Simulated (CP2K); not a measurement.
# SnH2SCl (SMILES [SH][SnH][Cl]) at IPEA1-xTB

Aim: the energy change on altering one bond length of SnH2SCl at IPEA1-xTB, from 2 runs. Input form: an ASE script.

Program for the calculation: CP2K 2026.2.

1 further run of the same task is left out (set aside as unsound or not needed).

**1. The molecule**

SnH2SCl has 5 atoms, charge 0, and is taken as a doublet. SMILES: `[SH][SnH][Cl]`. Geometry: a GFN2-xTB relaxation, a rough one for these elements and not checked as a minimum. This is one conformer, not always the lowest.

Bond lengths: S1–Sn2 2.510 Å, Sn2–Cl3 2.364 Å, S1–H4 1.329 Å, Sn2–H5 1.982 Å. Angles: S1–Sn2–Cl3 102.8°, S1–Sn2–H5 102.6°, Cl3–Sn2–H5 108.3°, Sn2–S1–H4 97.0°.

**2. Energy and gradient at IPEA1-xTB**

The input, run.py:

```python
import numpy as np
from ase import Atoms
from ase.calculators.cp2k import CP2K

atoms = Atoms(['S', 'Sn', 'Cl', 'H', 'H'],
              positions=[(-1.526830, -0.666570, -0.414360),
                         (0.428290, 0.414250, 0.730750),
                         (1.695080, -1.439770, 1.469640),
                         (-1.990830, 0.427000, -1.009330),
                         (1.394280, 1.265100, -0.776700)])
atoms.set_cell([19.7, 18.7, 18.5])
atoms.center()
cp2k_input = """
&FORCE_EVAL
  METHOD QS
  &DFT
    CHARGE 0
    MULTIPLICITY 2
    LSD T
    &QS
      METHOD XTB
      EPS_DEFAULT 1.0E-10
      &XTB
        GFN_TYPE TBLITE
        &TBLITE
          METHOD IPEA1
        &END TBLITE
        CHECK_ATOMIC_CHARGES F
      &END XTB
    &END QS
    &POISSON
      PERIODIC NONE
      POISSON_SOLVER ANALYTIC
    &END POISSON
    &SCF
      SCF_GUESS ATOMIC
      EPS_SCF 1.0E-07
      MAX_SCF 150
      ADDED_MOS 2
      &DIAGONALIZATION
        ALGORITHM STANDARD
      &END DIAGONALIZATION
      &MIXING
        METHOD DIRECT_P_MIXING
        ALPHA 0.4
      &END MIXING
      &SMEAR ON
        METHOD FERMI_DIRAC
        ELECTRONIC_TEMPERATURE [K] 300
      &END SMEAR
    &END SCF
    &PRINT
      &MOMENTS
        PERIODIC F
        REFERENCE COM
        MAX_MOMENT 1
      &END MOMENTS
      &MO ON
        ENERGIES T
        OCCUPATION_NUMBERS T
        NDIGITS 6
        &EACH
          QS_SCF 0
        &END EACH
        ADD_LAST NUMERIC
      &END MO
      &HIRSHFELD OFF
      &END HIRSHFELD
    &END PRINT
  &END DFT
  &SUBSYS
  &END SUBSYS
&END FORCE_EVAL
"""
calc = CP2K(command="cp2k.psmp -s", label="calc", inp=cp2k_input, basis_set=None, basis_set_file=None, potential_file=None, pseudo_potential=None, xc=None, cutoff=None, max_scf=None, charge=None, uks=False,
            force_eval_method=None, print_level="LOW", poisson_solver=None, stress_tensor=False)
atoms.calc = calc
e = atoms.get_potential_energy()
f = atoms.get_forces()
print(f"energy = {e:.6f} eV")
print("forces (eV/angstrom):")
for s, v in zip(atoms.get_chemical_symbols(), f):
    print(f"{s:2s} {v[0]:10.5f} {v[1]:10.5f} {v[2]:10.5f}")
```

On the command line:

```console
OMP_NUM_THREADS=1 python run.py
```

The program printed:

```text
energy = -318.836820 eV
forces (eV/angstrom):
S     0.47196    0.61928    0.12325
Sn    0.17573    1.28946   -2.20250
Cl    0.11500   -0.26226   -0.11870
H     0.27690   -0.45174    0.32556
H    -1.03959   -1.19474    1.87239
```

calc.out:

```text
CP2K| version string:                                       CP2K version 2026.2
 CP2K| Input file name                                                  calc.inp

 GLOBAL| Basis set file name                                           BASIS_SET
 GLOBAL| Potential file name                                           POTENTIAL
 GLOBAL| Coordinate file name                                      __STD_INPUT__
 GLOBAL| Method name                                                        CP2K
 GLOBAL| Project name                                                       calc
 GLOBAL| Run type                                                   ENERGY_FORCE
 GLOBAL| FFT library                                                       FFTW3
 GLOBAL| Diagonalization library                                       ScaLAPACK
 GLOBAL| Global print level                                                  LOW
 GLOBAL| Total number of message passing processes                             1
 GLOBAL| Number of threads for this process                                    1
 GLOBAL| CPU model name                                                  UNKNOWN

 GENERATE|  Preliminary Number of Bonds generated:                             0
 GENERATE|  Achieved consistency in connectivity generation.

 *** WARNING in qs_kind_types.F:2330 :: Information provided in the input ***
 *** file regarding BASIS for KIND <S> will be ignored!                   ***

 *** WARNING in qs_kind_types.F:2330 :: Information provided in the input ***
 *** file regarding BASIS for KIND <Sn> will be ignored!                  ***

 *** WARNING in qs_kind_types.F:2330 :: Information provided in the input ***
 *** file regarding BASIS for KIND <Cl> will be ignored!                  ***

 *** WARNING in qs_kind_types.F:2330 :: Information provided in the input ***
 *** file regarding BASIS for KIND <H> will be ignored!                   ***

                  #####   #####        #     #   #     #       #
                 #     # #     #      #    ##### #     #   # #####  ####
                 #     # #           #       #   ###   #       #   #    #
                 #     #  #####     #        #   #  #  #   #   #   ######
                 #   # #       #   #         #   #   # #   #   #   #
                 #    #  #     #  #          #   #  #  # # #   #    #   #
                  #### #  #####  #           #   ###   ##  #   #     ###

                                   IPEA1-xTB
                                 Version 0.0

 TOTAL NUMBERS AND MAXIMUM NUMBERS

  Total number of            - Atomic kinds:                                   4
                             - Atoms:                                          5
                             - Shell sets:                                    13
                             - Shells:                                        13
                             - Primitive Cartesian functions:                 70
                             - Cartesian basis functions:                     34
                             - Spherical basis functions:                     31

  Maximum angular momentum of the orbital basis functions:                     2

 SCF PARAMETERS         Density guess:                                    ATOMIC
                        --------------------------------------------------------
                        max_scf:                                             150
                        max_scf_history:                                       0
                        max_diis:                                              4
                        --------------------------------------------------------
                        eps_scf:                                        1.00E-07
                        eps_scf_history:                                0.00E+00
                        eps_diis:                                       1.00E-01
                        eps_eigval:                                     1.00E-05
                        --------------------------------------------------------
                        level_shift [a.u.]:                             0.000000
                        added MOs                                        21    2
                        --------------------------------------------------------
                        Mixing method:                           DIRECT_P_MIXING
                        --------------------------------------------------------
                        Smear method:                                FERMI_DIRAC
                        Electronic temperature [K]:                        300.0
                        Electronic temperature [a.u.]:                  9.50E-04
                        Accuracy threshold:                             1.00E-10
                        --------------------------------------------------------
                        No outer SCF

 Extrapolation method: initial_guess

 Spin 1

 Number of electrons:                                                         10
 Number of occupied orbitals:                                                 10
 Number of molecular orbitals:                                                31

 Spin 2

 Number of electrons:                                                          9
 Number of occupied orbitals:                                                  9
 Number of molecular orbitals:                                                11

 Number of orbital functions:                                                 31
 Number of independent orbital functions:                                     31

 SCF WAVEFUNCTION OPTIMIZATION

  Step     Update method      Time    Convergence         Total energy    Change
  ------------------------------------------------------------------------------
     1 TBLite/Diag 0.40E+00    0.0     0.44771688       -11.4747971806 -1.15E+01
     2 TBLite/Diag 0.40E+00    0.0     0.56139505       -11.6099024315 -1.35E-01
     3 TBLite/Diag 0.40E+00    0.0     0.13594327       -11.7096959960 -9.98E-02
     4 TBLite/Diag 0.40E+00    0.0     0.04036356       -11.7165285951 -6.83E-03
     5 TBLite/Diag 0.40E+00    0.0     0.01548268       -11.7170358384 -5.07E-04
     6 TBLite/Diag 0.40E+00    0.0     0.00117519       -11.7170373760 -1.54E-06
     7 TBLite/Diag 0.40E+00    0.0     0.00092127       -11.7170378515 -4.75E-07
     8 TBLite/Diag 0.40E+00    0.0     0.00136244       -11.7170359586  1.89E-06
     9 TBLite/Diag 0.40E+00    0.0     0.00084429       -11.7170379793 -2.02E-06
    10 TBLite/Diag 0.40E+00    0.0     0.00016073       -11.7170380641 -8.48E-08
    11 TBLite/Diag 0.40E+00    0.0     0.00003462       -11.7170380656 -1.56E-09
    12 TBLite/Diag 0.40E+00    0.0     0.00000360       -11.7170380657 -5.73E-11
    13 TBLite/Diag 0.40E+00    0.0     0.00000087       -11.7170380657 -7.12E-12
    14 TBLite/Diag 0.40E+00    0.0     0.00000099       -11.7170380657 -3.55E-12
    15 TBLite/Diag 0.40E+00    0.0     0.00000035       -11.7170380657 -2.59E-13
    16 TBLite/Diag 0.40E+00    0.0     2.6826E-09       -11.7170380657  5.33E-15

  *** SCF run converged in    16 steps ***

  Core Hamiltonian energy:                                    -11.73817790491454
  Repulsive potential energy:                                   0.02274764449764
  Electrostatic energy:                                         0.00515349375950
  Self-consistent dispersion energy:                            0.00000000000000
  Non-self consistent dispersion energy:                       -0.00186702565176
  Correction for halogen bonding:                               0.00000000000000
  Electronic entropic energy:                                  -0.00000409167347
  Fermi energy:                                                -0.40113880182376

  Total energy:                                               -11.71703806571569
  Total energy (extrapolated to T->0):                        -11.71703601987896

 TB_DIPOLE| Dipole type                                             non-periodic
 TB_DIPOLE| Ref. Point [Bohr]      19.50941064      17.61777905      18.28746613
 TB_DIPOLE| Moment [a.u.]          -0.41258473       0.76779383      -0.31669235
 TB_DIPOLE| Moment [Debye]         -1.04868569       1.95153708      -0.80495158
 TB_DIPOLE| Derivative [a.u.]       0.00000000       0.00000000       0.00000000

 MO| ALPHA EIGENVALUES AND OCCUPATION NUMBERS
 MO|
 MO|  Index      Eigenvalue [a.u.]        Eigenvalue [eV]             Occupation
 MO|      1              -0.948383             -25.806812               1.000000
 MO|      2              -0.915470             -24.911209               1.000000
 MO|      3              -0.829281             -22.565892               1.000000
 MO|      4              -0.549434             -14.950866               1.000000
 MO|      5              -0.504249             -13.721320               1.000000
 MO|      6              -0.496118             -13.500046               1.000000
 MO|      7              -0.490012             -13.333891               1.000000
 MO|      8              -0.471246             -12.823268               1.000000
 MO|      9              -0.444714             -12.101276               1.000000
 MO|     10              -0.409099             -11.132155               0.999770
 MO|     11              -0.184845              -5.029878               0.000000
 MO|     12              -0.176048              -4.790506               0.000000
 MO|     13              -0.164085              -4.464986               0.000000
 MO|     14              -0.154763              -4.211316               0.000000
 MO|     15              -0.137721              -3.747571               0.000000
 MO|     16              -0.086106              -2.343060               0.000000
 MO|     17              -0.077562              -2.110560               0.000000
 MO|     18              -0.062103              -1.689921               0.000000
 MO|     19              -0.050704              -1.379738               0.000000
 MO|     20              -0.049110              -1.336358               0.000000
 MO|     21              -0.046201              -1.257197               0.000000
 MO|     22              -0.036569              -0.995080               0.000000
 MO|     23              -0.027912              -0.759514               0.000000
 MO|     24              -0.008696              -0.236641               0.000000
 MO|     25               0.007075               0.192533               0.000000
 MO|     26               0.016152               0.439507               0.000000
 MO|     27               0.130660               3.555429               0.000000
 MO|     28               0.203039               5.524973               0.000000
 MO|     29               0.379312              10.321617               0.000000
 MO|     30               0.527058              14.341979               0.000000
 MO|     31               0.886706              24.128492               0.000000
 MO| Sum:                                                               9.999770
 MO| E(Fermi):           -0.401139 a.u.        -10.915542 eV

 MO| BETA EIGENVALUES AND OCCUPATION NUMBERS
 MO|
 MO|  Index      Eigenvalue [a.u.]        Eigenvalue [eV]             Occupation
 MO|      1              -0.942900             -25.657604               1.000000
 MO|      2              -0.907867             -24.704328               1.000000
 MO|      3              -0.822383             -22.378173               1.000000
 MO|      4              -0.543906             -14.800426               1.000000
 MO|      5              -0.495150             -13.473712               1.000000
 MO|      6              -0.490756             -13.354163               1.000000
 MO|      7              -0.485972             -13.223962               1.000000
 MO|      8              -0.456492             -12.421767               1.000000
 MO|      9              -0.436328             -11.873099               1.000000
 MO|     10              -0.393178             -10.698929               0.000230
 MO|     11              -0.179487              -4.884098               0.000000
 MO| Sum:                                                               9.000230
 MO| E(Fermi):           -0.401139 a.u.        -10.915542 eV

 ENERGY| Total FORCE_EVAL ( QS ) energy [hartree]            -11.717038065715689

 -------------------------------------------------------------------------------
 -                                                                             -
 -                                T I M I N G                                  -
 -                                                                             -
 -------------------------------------------------------------------------------
 SUBROUTINE                       CALLS  ASD         SELF TIME        TOTAL TIME
                                MAXIMUM       AVERAGE  MAXIMUM  AVERAGE  MAXIMUM
 CP2K                                 1  1.0    0.086    0.086    0.177    0.177
 qs_forces                            1  2.0    0.000    0.000    0.071    0.071
 qs_energies                          1  3.0    0.000    0.000    0.064    0.064
 scf_env_do_scf                       1  4.0    0.000    0.000    0.058    0.058
 scf_env_do_scf_inner_loop           16  5.0    0.002    0.002    0.057    0.057
 qs_scf_new_mos                      16  6.0    0.000    0.000    0.049    0.049
 cp_dbcsr_plus_fm_fm_t               36  7.9    0.001    0.001    0.030    0.030
 calculate_dm_sparse                 34  7.0    0.000    0.000    0.028    0.028
 dbcsr_multiply_generic              36  8.9    0.001    0.001    0.022    0.022
 make_m2s                            72  9.9    0.001    0.001    0.011    0.011
 read_input                           1  2.0    0.007    0.007    0.010    0.010
 copy_dbcsr_to_fm                    64  7.4    0.001    0.001    0.009    0.009
 eigensolver                         33  7.0    0.001    0.001    0.009    0.009
 qs_diis_b_step                      15  7.0    0.000    0.000    0.008    0.008
 dbcsr_complete_redistribute        135  9.2    0.004    0.004    0.008    0.008
 -------------------------------------------------------------------------------

 -------------------------------------------------------------------------------
```

Run time: 1.4 s. Hardware: 1 thread of Arm Neoverse N1, shared host; peak memory 0.14 GiB.

(Part 1 of 2 ends here.)
